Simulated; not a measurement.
# Rb6Os: one candidate of a structure search

Where does this trial cell of Rb6Os go when cell and atoms are let free?

Method: DFT PBE, scalar-relativistic, plane waves, PAW.

### 1 Starting point

The structure is cubic, space group Pm-3m (No. 221). Conventional cell: a = 6.518 Å, b = 6.518 Å, c = 6.518 Å, α = 90.00°, β = 90.00°, γ = 90.00°. Rb (site symmetry 4mm) has 5 Rb at 2.70 Å as nearest neighbours.

As a file:

```cif
data_structure
_symmetry_space_group_name_H-M 'P 1'
_symmetry_Int_Tables_number 1
_cell_length_a 6.5180
_cell_length_b 6.5180
_cell_length_c 6.5180
_cell_angle_alpha 90.000
_cell_angle_beta 90.000
_cell_angle_gamma 90.000
_cell_volume 276.92
loop_
_atom_site_label
_atom_site_type_symbol
_atom_site_fract_x
_atom_site_fract_y
_atom_site_fract_z
_atom_site_occupancy
Rb1 Rb 0.20700 0.50000 0.50000 1
Rb2 Rb 0.50000 0.20700 0.50000 1
Rb3 Rb 0.79300 0.50000 0.50000 1
Rb4 Rb 0.50000 0.79300 0.50000 1
Rb5 Rb 0.50000 0.50000 0.20700 1
Rb6 Rb 0.50000 0.50000 0.79300 1
Os1 Os 0.00000 0.00000 0.00000 1
```

The cell is invented: species swapped into a database cell of YbB6 (Pm-3m, No. 221), with Os on the Yb sites and Rb on the B sites. Its size is a rough estimate.

### 2 A first look at the guess

input.yaml reads:

```yaml
crystal:
  lattice:
    - [6.51804622, 0.0, 0.0]
    - [0.0, 6.51804622, 0.0]
    - [0.0, 0.0, 6.51804622]
  atoms:
    - { symbol: Rb, position: [0.207, 0.5, 0.5] }
    - { symbol: Rb, position: [0.5, 0.207, 0.5] }
    - { symbol: Rb, position: [0.793, 0.5, 0.5] }
    - { symbol: Rb, position: [0.5, 0.793, 0.5] }
    - { symbol: Rb, position: [0.5, 0.5, 0.207] }
    - { symbol: Rb, position: [0.5, 0.5, 0.793] }
    - { symbol: Os, position: [0.0, 0.0, 0.0] }
basis:
  ecutwfc: 420
kpoints:
  mp_grid: { grid: [4, 4, 4] }
hamiltonian:
  xc: pbe
scf:
  occupations: { method: gaussian, width: 0.1 }
  lower_state_search: "off"
output:
  forces: true
  stress: true
  eigenvalues: true
```

Run with:

```bash
dft run input.yaml --threads 1 --pin off --max-ram 2048MiB --backend cpu --events-out ev --progress --plain --runs-dir out
```

Log, shortened:

```text
Warning: RAYON_NUM_THREADS=1 ignored (pool sized by the plan → 1); use --threads N
[...]
Pseudopotentials: kind: paw
Pseudopotential: Rb, paw, valence charge 9, recommended cutoff 420 eV (normal), Rb.paw
Pseudopotential: Os, paw, valence charge 16, recommended cutoff 420 eV (normal), Os.paw
Functional definition: PBE
[...]
Crystal: 7 atoms, lattice volume = 276.919 Å³
Basis set: ecut = 420 eV, 5449 PW (Γ), exchange–correlation on 90×90×90 points (8 copies of the dense FFT grid, shifted against one another)
Bands: 42, of which v1, the nominal top of the filled ones, is band 35 counted from 1 (34 counted from 0)
Symmetry: 48 space group operations
Space group: Pm-3m (ITA 221), of the structure as read, at distance tolerance 6.5e-5 Å
[...]
Free energy (F): -30964.699602 eV
[...]
E sigma→0 (E₀):  -30964.668002 eV
Entropy (-TS):   -0.063198 eV (-9.028 meV/atom)
Fermi energy:    6.583553 eV
[...]
--- Forces (eV/Å), atoms counted from 1 ---
  atom   1  Rb    -3.51042193     0.00000000     0.00000000
  atom   2  Rb    -0.00000000    -3.51042193     0.00000000
  atom   3  Rb     3.51042193    -0.00000000     0.00000000
  atom   4  Rb     0.00000000     3.51042193     0.00000000
  atom   5  Rb    -0.00000000     0.00000000    -3.51042193
  atom   6  Rb    -0.00000000     0.00000000     3.51042193
  atom   7  Os     0.00000000    -0.00000000     0.00000000
[...]
--- Stress (GPa, compression-positive) ---
       12.274716      -0.000000       0.000000
        0.000000      12.274716      -0.000000
       -0.000000      -0.000000      12.274716
  P = ⅓ Tr σ = 12.2747 GPa (122.747 kbar)
--- Band table (eV; the first three rows and the last of 10) ---
[...]
```

Run time: 42 s. Hardware: 1 thread of Arm Neoverse N1, shared host; peak memory 0.47 GiB.

From the probe: pressure 12.3 GPa, largest force 3.51 eV/Å, gap on this mesh none (metal). A guess like this is first relaxed loosely on the coarse mesh.

### 3 Rough relaxation on the coarse mesh

Changes to input.yaml since step 2:

```diff
@@ -26 +26,6 @@
   eigenvalues: true
+relax:
+  adjacent_minimum: "off"
+  f_tol: 0.04
+  max_steps: 70
+  cell: { stress_tol: 0.4 }
```

Run with:

```bash
dft run input.yaml --threads 1 --pin off --max-ram 2048MiB --backend cpu --events-out ev --progress --plain --runs-dir out
```

Log:

```text
Warning: RAYON_NUM_THREADS=1 ignored (pool sized by the plan → 1); use --threads N
Engine: dft, aarch64-unknown-linux-gnu
[... 4 set-up lines as earlier in the session ...]
  parameter kappa = 0.804
  parameter beta = 0.06672455060314922
  exchange = pbe_x(kappa = kappa, mu = beta*pi^2/3)
  correlation = pbe_c(beta = beta)
Crystal: 7 atoms, lattice volume = 276.919 Å³
Basis set: ecut = 420 eV, 5449 PW (Γ), exchange–correlation on 90×90×90 points (8 copies of the dense FFT grid, shifted against one another)
Bands: 42, of which v1, the nominal top of the filled ones, is band 35 counted from 1 (34 counted from 0)
[... 2 set-up lines as earlier in the session ...]
k-points: 10 of 64
Non-local potential: Rb, projectors of the file, l = 0: 3, l = 1: 2, l = 2: 2
Non-local potential: Os, projectors of the file, l = 0: 3, l = 1: 2, l = 2: 2, l = 3: 1
PAW form: soft (Blöchl's): semilocal exchange-correlation on the pseudo side does not see the compensation charge
PAW one-centre angular grid: Rb, 110 points (default); XC on 64 Gauss nodes
PAW one-centre angular grid: Os, 590 points (default); XC on 64 Gauss nodes
Initial density: superposition of atomic densities (neutral atoms: chi_scale 0, normalization atom), corrected by the library's trained network
Initial wavefunctions: pseudopotential atomic-orbital guess
Functional: x = pbe(κ = 0.804, μ = 0.2195149727645171), c = pbe(β = 0.06672455060314922)
SCF iter   1: F=—  HF=-31198.904646 eV  |F-HF|=—  |Δ(HF+E_count)|=         —  Δρ=3.98e-1  dr2=5.56e2  ethr=1.77e-3  ⟨swp⟩=20.1  Hψ=3521  notcnv=0
preconditioner: auto → LDOS  [metal: Δε(μ)=0.107 eV  Ē_g=4.989 eV  σ=0.100 eV  W_gap=0.47  n_scr=56 (ndim 8)  ℏωp=8.3 eV  f_vac=0.163  D(μ)=4.41/eV (n_scr^D=26)  β→1.0]
SCF iter   2: F=—  HF=-31351.511795 eV  |F-HF|=—  |Δ(HF+E_count)|=    1.53e2  Δρ=5.11e-1  dr2=1.83e3  ethr=1.77e-3  ⟨swp⟩=16.2  Hψ=4334  notcnv=0  defer=20  recentre
SCF iter   3: F=—  HF=-31003.252312 eV  |F-HF|=—  |Δ(HF+E_count)|=    3.48e2  Δρ=1.57e-1  dr2=4.52e2  ethr=1.77e-3  ⟨swp⟩=12.1  Hψ=2655  notcnv=0  defer=12
SCF iter   4: F=—  HF=-31033.515558 eV  |F-HF|=—  |Δ(HF+E_count)|=    3.03e1  Δρ=1.63e-1  dr2=2.48e2  ethr=1.77e-3  ⟨swp⟩=11.9  Hψ=4100  notcnv=0  defer=10
SCF iter   5: F=—  HF=-30990.174228 eV  |F-HF|=—  |Δ(HF+E_count)|=    4.33e1  Δρ=1.03e-1  dr2=1.21e2  ethr=1.77e-3  ⟨swp⟩=6.9  Hψ=1286  notcnv=0  defer=11
SCF iter   6: F=—  HF=-30967.179497 eV  |F-HF|=—  |Δ(HF+E_count)|=    2.30e1  Δρ=3.82e-2  dr2=2.63e1  ethr=1.77e-3  ⟨swp⟩=7.0  Hψ=1248  notcnv=0  defer=12
SCF iter   7: F=—  HF=-30964.854823 eV  |F-HF|=—  |Δ(HF+E_count)|=    2.32e0  Δρ=3.12e-2  dr2=7.93e0  ethr=1.77e-3  ⟨swp⟩=5.6  Hψ=1035  notcnv=0  defer=10
SCF iter   8: F=—  HF=-30965.576450 eV  |F-HF|=—  |Δ(HF+E_count)|=   7.22e-1  Δρ=4.33e-2  dr2=1.96e1  ethr=1.77e-3  ⟨swp⟩=7.1  Hψ=825  notcnv=0  defer=5  recentre
SCF iter   9: F=—  HF=-30969.111516 eV  |F-HF|=—  |Δ(HF+E_count)|=    3.54e0  Δρ=1.05e-1  dr2=1.24e2  ethr=1.77e-3  ⟨swp⟩=7.9  Hψ=1002  notcnv=0  defer=13
SCF iter  10: F=—  HF=-30965.657950 eV  |F-HF|=—  |Δ(HF+E_count)|=    3.45e0  Δρ=4.01e-2  dr2=1.94e1  ethr=1.77e-3  ⟨swp⟩=6.0  Hψ=1054  notcnv=0
SCF iter  11: F=—  HF=-30964.843532 eV  |F-HF|=—  |Δ(HF+E_count)|=   8.14e-1  Δρ=1.89e-2  dr2=4.49e0  ethr=1.77e-3  ⟨swp⟩=3.0  Hψ=576  notcnv=0  defer=4
SCF iter  12: F=—  HF=-30964.771367 eV  |F-HF|=—  |Δ(HF+E_count)|=   7.22e-2  Δρ=1.76e-2  dr2=2.81e0  ethr=1.77e-3  ⟨swp⟩=3.6  Hψ=585  notcnv=0  defer=4
SCF iter  13: F=—  HF=-30964.706851 eV  |F-HF|=—  |Δ(HF+E_count)|=   6.45e-2  Δρ=6.17e-3  dr2=2.42e-1  ethr=1.77e-3  ⟨swp⟩=1.5  Hψ=498  notcnv=0  defer=4
SCF iter  14: F=—  HF=-30964.700660 eV  |F-HF|=—  |Δ(HF+E_count)|=   6.19e-3  Δρ=1.33e-3  dr2=1.72e-2  ethr=3.46e-4  ⟨swp⟩=1.2  Hψ=418  notcnv=0  defer=4
SCF iter  15: F=—  HF=-30964.700280 eV  |F-HF|=—  |Δ(HF+E_count)|=   3.80e-4  Δρ=7.78e-4  dr2=7.75e-3  ethr=2.46e-5  ⟨swp⟩=2.1  Hψ=454  notcnv=0  defer=4
SCF iter  16: F=—  HF=-30964.699962 eV  |F-HF|=—  |Δ(HF+E_count)|=   3.19e-4  Δρ=1.01e-4  dr2=1.16e-4  ethr=1.11e-5  ⟨swp⟩=1.2  Hψ=418  notcnv=0  defer=4
SCF iter  17: F=—  HF=-30964.699976 eV  |F-HF|=—  |Δ(HF+E_count)|=   1.38e-5  Δρ=6.62e-5  dr2=2.34e-5  ethr=1.66e-7  ⟨swp⟩=2.9  Hψ=506  notcnv=0  defer=4
SCF iter  18: F=—  HF=-30964.699602 eV  |F-HF|=—  |Δ(HF+E_count)|=   3.74e-4  Δρ=1.03e-5  dr2=6.71e-7  ethr=3.34e-8  ⟨swp⟩=2.1  Hψ=640  notcnv=0  defer=4
SCF iter  19: F=-30964.699602 eV  HF=-30964.699602 eV  |F-HF|=1.22e-9  |Δ(HF+E_count)|=   6.41e-8  Δρ=1.82e-6  dr2=1.05e-8  ethr=1.43e-10  ⟨swp⟩=15.3  Hψ=2886  notcnv=0
SCF 1 converged in 19 iterations: F = -30964.699602 eV  dr2 = 1.05e-8
relax step   1: F+E_penalty+E_count = -30964.69960162 eV  Δ(F+E_penalty+E_count) = +0.000e0 eV  max|allowed force component| = 3.510e0 eV/Å  Δτ_max = 0.0000 Å  P = +12.275 GPa  Ω = 276.919 Å³  (19 SCF iters, dr2 threshold 1.00e-7 eV, accepted)
[... from here on, the SCF cycles and remarks between the steps are left out ...]
relax step   2: F+E_penalty+E_count = -30967.29846847 eV  Δ(F+E_penalty+E_count) = -2.599e0 eV  max|allowed force component| = 2.713e0 eV/Å  Δτ_max = 0.1708 Å  P = +8.643 GPa  Ω = 319.403 Å³  energy of the carried Pulay correction = -1.096e-3 eV  (12 SCF iters, dr2 threshold 7.00e-7 eV, accepted)
relax step   3: F+E_penalty+E_count = -30968.99745681 eV  Δ(F+E_penalty+E_count) = -1.699e0 eV  max|allowed force component| = 1.153e0 eV/Å  Δτ_max = 0.0254 Å  P = +6.522 GPa  Ω = 349.151 Å³  energy of the carried Pulay correction = -1.776e-3 eV  (10 SCF iters, dr2 threshold 7.00e-7 eV, accepted)
relax step   4: F+E_penalty+E_count = -30970.72326015 eV  Δ(F+E_penalty+E_count) = -1.726e0 eV  max|allowed force component| = 2.728e-1 eV/Å  Δτ_max = 0.0117 Å  P = +4.473 GPa  Ω = 398.598 Å³  energy of the carried Pulay correction = -2.776e-3 eV  (11 SCF iters, dr2 threshold 7.00e-7 eV, accepted)
relax step   5: F+E_penalty+E_count = -30971.99856088 eV  Δ(F+E_penalty+E_count) = -1.275e0 eV  max|allowed force component| = 2.162e-1 eV/Å  Δτ_max = 0.0183 Å  P = +3.160 GPa  Ω = 453.932 Å³  energy of the carried Pulay correction = -3.739e-3 eV  (12 SCF iters, dr2 threshold 7.00e-7 eV, accepted)
relax step   6: F+E_penalty+E_count = -30972.92406172 eV  Δ(F+E_penalty+E_count) = -9.255e-1 eV  max|allowed force component| = 1.927e-1 eV/Å  Δτ_max = 0.0148 Å  P = +1.845 GPa  Ω = 514.163 Å³  energy of the carried Pulay correction = -4.641e-3 eV  (12 SCF iters, dr2 threshold 7.00e-7 eV, accepted)
relax step   7: F+E_penalty+E_count = -30973.34697442 eV  Δ(F+E_penalty+E_count) = -4.229e-1 eV  max|allowed force component| = 2.111e-1 eV/Å  Δτ_max = 0.0096 Å  P = +0.353 GPa  Ω = 577.811 Å³  energy of the carried Pulay correction = -5.463e-3 eV  (11 SCF iters, dr2 threshold 7.00e-7 eV, accepted)
relax step   8: F+E_penalty+E_count = -30973.37170816 eV  Δ(F+E_penalty+E_count) = -2.473e-2 eV  max|allowed force component| = 1.154e-1 eV/Å  Δτ_max = 0.0074 Å  P = -0.030 GPa  Ω = 593.507 Å³  energy of the carried Pulay correction = -5.648e-3 eV  (7 SCF iters, dr2 threshold 7.00e-7 eV, accepted)
relax step   9: F+E_penalty+E_count = -30973.37635820 eV  Δ(F+E_penalty+E_count) = -4.650e-3 eV  max|allowed force component| = 1.266e-2 eV/Å  Δτ_max = 0.0116 Å  P = +0.027 GPa  Ω = 591.045 Å³  energy of the carried Pulay correction = -5.620e-3 eV  (6 SCF iters, dr2 threshold 7.00e-7 eV, accepted)
relax step  10: F+E_penalty+E_count = -30974.50801996 eV  Δ(F+E_penalty+E_count) = -1.132e0 eV  max|allowed force component| = 1.195e-2 eV/Å  Δτ_max = 0.0000 Å  P = +2.062 GPa  Ω = 591.045 Å³  stress off target by 2.06e0 GPa  SCF on the basis re-selected at this cell (its energy is not comparable with the rows above)  (10 SCF iters)
relax step  11: F+E_penalty+E_count = -30975.29876709 eV  Δ(F+E_penalty+E_count) = -7.907e-1 eV  max|allowed force component| = 2.750e-2 eV/Å  Δτ_max = 0.0057 Å  P = +1.511 GPa  Ω = 662.612 Å³  energy of the carried Pulay correction = -1.200e-3 eV  (8 SCF iters, dr2 threshold 7.00e-7 eV, accepted)
relax step  12: F+E_penalty+E_count = -30975.90950784 eV  Δ(F+E_penalty+E_count) = -6.107e-1 eV  max|allowed force component| = 4.755e-2 eV/Å  Δτ_max = 0.0119 Å  P = +1.072 GPa  Ω = 739.735 Å³  energy of the carried Pulay correction = -2.569e-3 eV  (8 SCF iters, dr2 threshold 7.00e-7 eV, accepted)
relax step  13: F+E_penalty+E_count = -30976.35405059 eV  Δ(F+E_penalty+E_count) = -4.445e-1 eV  max|allowed force component| = 4.255e-3 eV/Å  Δτ_max = 0.0045 Å  P = +0.714 GPa  Ω = 820.499 Å³  energy of the carried Pulay correction = -3.769e-3 eV  (7 SCF iters, dr2 threshold 7.00e-7 eV, accepted)
relax step  14: F+E_penalty+E_count = -30976.65669082 eV  Δ(F+E_penalty+E_count) = -3.026e-1 eV  max|allowed force component| = 3.048e-2 eV/Å  Δτ_max = 0.0176 Å  P = +0.399 GPa  Ω = 909.206 Å³  energy of the carried Pulay correction = -4.879e-3 eV  (9 SCF iters, dr2 threshold 7.00e-7 eV, accepted)
relax step  15: F+E_penalty+E_count = -30976.79237105 eV  Δ(F+E_penalty+E_count) = -1.357e-1 eV  max|allowed force component| = 2.147e-2 eV/Å  Δτ_max = 0.0109 Å  P = +0.084 GPa  Ω = 1001.626 Å³  energy of the carried Pulay correction = -5.858e-3 eV  (11 SCF iters, accepted)
relax step  16: F+E_penalty+E_count = -30976.98399742 eV  Δ(F+E_penalty+E_count) = -1.916e-1 eV  max|allowed force component| = 2.124e-2 eV/Å  Δτ_max = 0.0000 Å  P = +0.362 GPa  Ω = 1001.626 Å³  stress off target by 3.62e-1 GPa  SCF on the basis re-selected at this cell (its energy is not comparable with the rows above)  (10 SCF iters)
basis re-selected at this cell: Δ(F+E_penalty+E_count) = -1.916e-1 eV, ΔP = +0.278 GPa vs the last step (what re-selecting the basis moved, of the pressure what is left beyond the Pulay correction that the steps carried, after the strain that the cell walked since its last selection, with what the two solves' SCF thresholds leave and, on support functions, any second-order correction that the steps lacked; it is no measure of the basis error at this ecutwfc). The dense FFT grid was sized anew with the basis: this SCF ran on 72×72×72 points, the steps before it on 60×60×60, so part of this shift can come from that change (see relax.cell in the input reference). This SCF's stress stands 3.62e-1 GPa from its target on what of the cell is left free (relax.cell.stress_tol is 4.00e-1 GPa) and its largest allowed force component is 2.12e-2 eV/Å (relax.f_tol is 4.00e-2 eV/Å): within both
SCF converged after 10 iterations
Free energy (F): -30976.983997 eV
Harris-Foulkes:  -30976.983997 eV  (|F-HF|=3.64e-11)
Internal energy: -30976.699118 eV  (E = F + TS)
E sigma→0 (E₀):  -30976.841558 eV
Entropy (-TS):   -0.284880 eV (-40.697 meV/atom)
Fermi energy:    0.082434 eV
--- Per-component energies (eV) ---
  E_band       = -1266.638459
  E_kinetic    = 1703.684824
  E_local      = -8382.867579  (includes V_loc(G=0)·N_el)
  E_nonlocal   = 1044.006150
  E_hartree    = 2942.008842
  E_xc         = -1034.332920
  E_vxc        = -1083.888101  (∫ρ·V_xc dr)
  E_paw        = -24720.332265  (= ΣΔE_a)
  E_vpaw       = -431.590539  (= ΣTr[D̂ρ^β])
  E_aug_tail   = -0.000076  (compensation charges beyond the density's cutoff)
  E_ewald      = -2528.866094
  E_smearing   = -0.284880  (= −TS)
  E_closure    = 0.000000  (closes the sum)
  Σ components = -30976.983997   (vs F -30976.983997, Δ=0.00e0)
--- Forces (eV/Å), atoms counted from 1 ---
  atom   1  Rb    -0.02124134    -0.00000000    -0.00000000
  atom   2  Rb    -0.00000000    -0.02124134    -0.00000000
  atom   3  Rb     0.02124134     0.00000000     0.00000000
  atom   4  Rb     0.00000000     0.02124134     0.00000000
  atom   5  Rb     0.00000000     0.00000000    -0.02124134
  atom   6  Rb    -0.00000000    -0.00000000     0.02124134
  atom   7  Os     0.00000000    -0.00000000     0.00000000
  max |Σ_I F_I| component: 1.16e-17 eV/Å
--- Stress (GPa, compression-positive) ---
        0.362049       0.000000       0.000000
        0.000000       0.362049      -0.000000
        0.000000      -0.000000       0.362049
  P = ⅓ Tr σ = 0.3620 GPa (3.620 kbar)
--- Band table (eV; the first three rows and the last of 10) ---
  k-point 0: bands = ["-84.5365", "-43.9763", "-43.9763", "-43.9763", "-29.2299", "-29.2169", "-29.2169", "-29.1979", "-29.1979", "-29.1979", "-13.5799", "-13.4260", "-13.4260", "-13.3502", "-13.3502", "-13.3502", "-13.3325", "-13.3325", "-13.3325", "-13.3078", "-13.3078", "-13.3078", "-13.2279", "-13.2279", "-13.2279", "-13.1519", "-13.1519", "-13.1519", "-1.4433", "-0.8093", "0.0425", "0.0425", "0.0472", "0.0472", "0.0472", "0.5378", "0.5378", "0.5378", "0.5958", "0.5958", "0.9169", "1.7524"]
[... 3 lines left out ...]
--- Relaxed structure (14 steps of the walk, 14 accepted, 2 SCFs on fresh bases) ---
  F+E_penalty+E_count = -30976.98399742 eV   max|allowed force component| = 2.124e-2 eV/Å   (the final SCF, on the basis selected at the relaxed cell)
  cell:  # Å, volume = 1001.6260 Å³
    - [10.005417086075882, 3.659266894335744e-33, 8.153103431239295e-33]
    - [-1.4765462906968846e-33, 10.005417086075882, 1.1555579666323412e-33]
    - [2.5037089277034035e-33, -2.567906592516314e-34, 10.005417086075882]
  atoms:
    - { symbol: Rb, position: [0.19062040111293435, 0.5, 0.5] }
    - { symbol: Rb, position: [0.5, 0.19062040111293435, 0.5] }
    - { symbol: Rb, position: [0.8093795988870656, 0.5, 0.5] }
    - { symbol: Rb, position: [0.5, 0.8093795988870656, 0.5] }
    - { symbol: Rb, position: [0.5, 0.5, 0.19062040111293435] }
    - { symbol: Rb, position: [0.5, 0.5, 0.8093795988870656] }
    - { symbol: Os, position: [4.752529190895752e-19, 1.102586772287798e-18, 1.786950975776777e-18] }
```

Run time: 7.5 min. Hardware: 1 thread of Arm Neoverse N1, shared host; peak memory 0.99 GiB.

Step by step:

| step | E - E(step 1) (eV/cell) | largest force component (eV/Å) | pressure (GPa) | volume (Å³) |
| --- | --- | --- | --- | --- |
| 1 | 0.0000 | 3.5104 | 12.27 | 276.92 |
| 2 | -2.5989 | 2.7129 | 8.64 | 319.40 |
| 3 | -4.2979 | 1.1534 | 6.52 | 349.15 |
| 4 | -6.0237 | 0.2728 | 4.47 | 398.60 |
| 5 | -7.2990 | 0.2162 | 3.16 | 453.93 |
| 6 | -8.2245 | 0.1927 | 1.85 | 514.16 |
| 7 | -8.6474 | 0.2111 | 0.35 | 577.81 |
| 8 | -8.6721 | 0.1154 | -0.03 | 593.51 |
| 9 | -8.6768 | 0.0127 | 0.03 | 591.05 |
| 10 | -9.8084 | 0.0119 | 2.06 | 591.05 |
| 11 | -10.5992 | 0.0275 | 1.51 | 662.61 |
| 12 | -11.2099 | 0.0476 | 1.07 | 739.73 |
| 13 | -11.6544 | 0.0043 | 0.71 | 820.50 |
| 14 | -11.9571 | 0.0305 | 0.40 | 909.21 |
| 15 | -12.0928 | 0.0215 | 0.08 | 1001.63 |
| 16 | -12.2844 | 0.0212 | 0.36 | 1001.63 |

Step 1 is the start. Steps 10, 16 each repeat the geometry before them on a plane-wave basis chosen anew, so the energy can jump there without any move.

|  | before | after | change |
| --- | --- | --- | --- |
| a (Å) | 6.518 | 10.005 | +53.5 % |
| b (Å) | 6.518 | 10.005 | +53.5 % |
| c (Å) | 6.518 | 10.005 | +53.5 % |
| volume (Å³/atom) | 39.56 | 143.09 | +261.7 % |
| shortest distance (Å) | 2.698 | 3.814 | +41.4 % |
| space group (0.01 Å) | Pm-3m | Pm-3m | same |

The run keeps the 48 symmetry operations of the start, so it could not have lowered the symmetry.

### 4 Spin check on a coarse mesh

input.yaml reads:

```yaml
crystal:
  lattice:
    - [10.0054170861, 0.0, 0.0]
    - [0.0, 10.0054170861, 0.0]
    - [0.0, 0.0, 10.0054170861]
  atoms:
    - { symbol: Rb, position: [0.1906204011, 0.5, 0.5] }
    - { symbol: Rb, position: [0.5, 0.1906204011, 0.5] }
    - { symbol: Rb, position: [0.8093795989, 0.5, 0.5] }
    - { symbol: Rb, position: [0.5, 0.8093795989, 0.5] }
    - { symbol: Rb, position: [0.5, 0.5, 0.1906204011] }
    - { symbol: Rb, position: [0.5, 0.5, 0.8093795989] }
    - { symbol: Os, position: [0.0, 0.0, 0.0], spin: 1.0 }
basis:
  ecutwfc: 420
kpoints:
  mp_grid: { grid: [2, 2, 2] }
hamiltonian:
  xc: pbe
scf:
  occupations: { method: gaussian, width: 0.1 }
  lower_state_search: "off"
output:
  forces: true
  stress: true
  eigenvalues: true
  populations: true
magnetization:
  spin_polarized: true
```

Run with:

```bash
dft run input.yaml --threads 1 --pin off --max-ram 2048MiB --backend cpu --events-out ev --progress --plain --runs-dir out
```

Log, shortened:

```text
[...]
SCF converged after 40 iterations
an eigenvalue changed by more than its tolerance at an iteration that met the thresholds in force, so the SCF went on 2 times, its first undamped step at iteration 38: the last check found none over its tolerance
Magnetization: 3.0821 μB (36.5410 up, 33.4590 down)
Absolute magnetization: 3.8738 μB (∫|ρ↑−ρ↓|, with the PAW one-centre terms)
[...]
        0.000000       0.000000       0.372201
  P = ⅓ Tr σ = 0.3722 GPa (3.722 kbar)
--- Band table (eV; the first three rows and the last of 8) ---
[...]
--- Löwdin populations: 7 sites ---
  site symbol       q [e]    m [muB]
     0     Rb      8.8567    -0.0478
     1     Rb      8.8567    -0.0478
     2     Rb      8.8567    -0.0478
     3     Rb      8.8567    -0.0478
     4     Rb      8.8567    -0.0478
     5     Rb      8.8567    -0.0478
     6     Os     16.5138     3.4537
  spilling = 0.004945 (of n_electrons = 70.000000)
```

Run time: 2.4 min. Hardware: 1 thread of Arm Neoverse N1, shared host; peak memory 1.2 GiB.

Per atom:

| atom | moment in the atom's sphere (μB) | Löwdin electrons |
| --- | --- | --- |
| Rb1 | -0.01 | 8.86 |
| Rb2 | -0.01 | 8.86 |
| Rb3 | -0.01 | 8.86 |
| Rb4 | -0.01 | 8.86 |
| Rb5 | -0.01 | 8.86 |
| Rb6 | -0.01 | 8.86 |
| Os7 | 3.44 | 16.51 |

The Löwdin counts miss 0.35 of the 70 electrons, which the atomic orbitals do not span, so they are no charges.

The same cell is solved with trial moments on Os. The largest site moment that stays is 3.44 μB and the cell's total 3.08 μB. The workflow keeps spin only above 0.25 μB on a site, so spin is kept from here on.

[end of part 1 of 3]
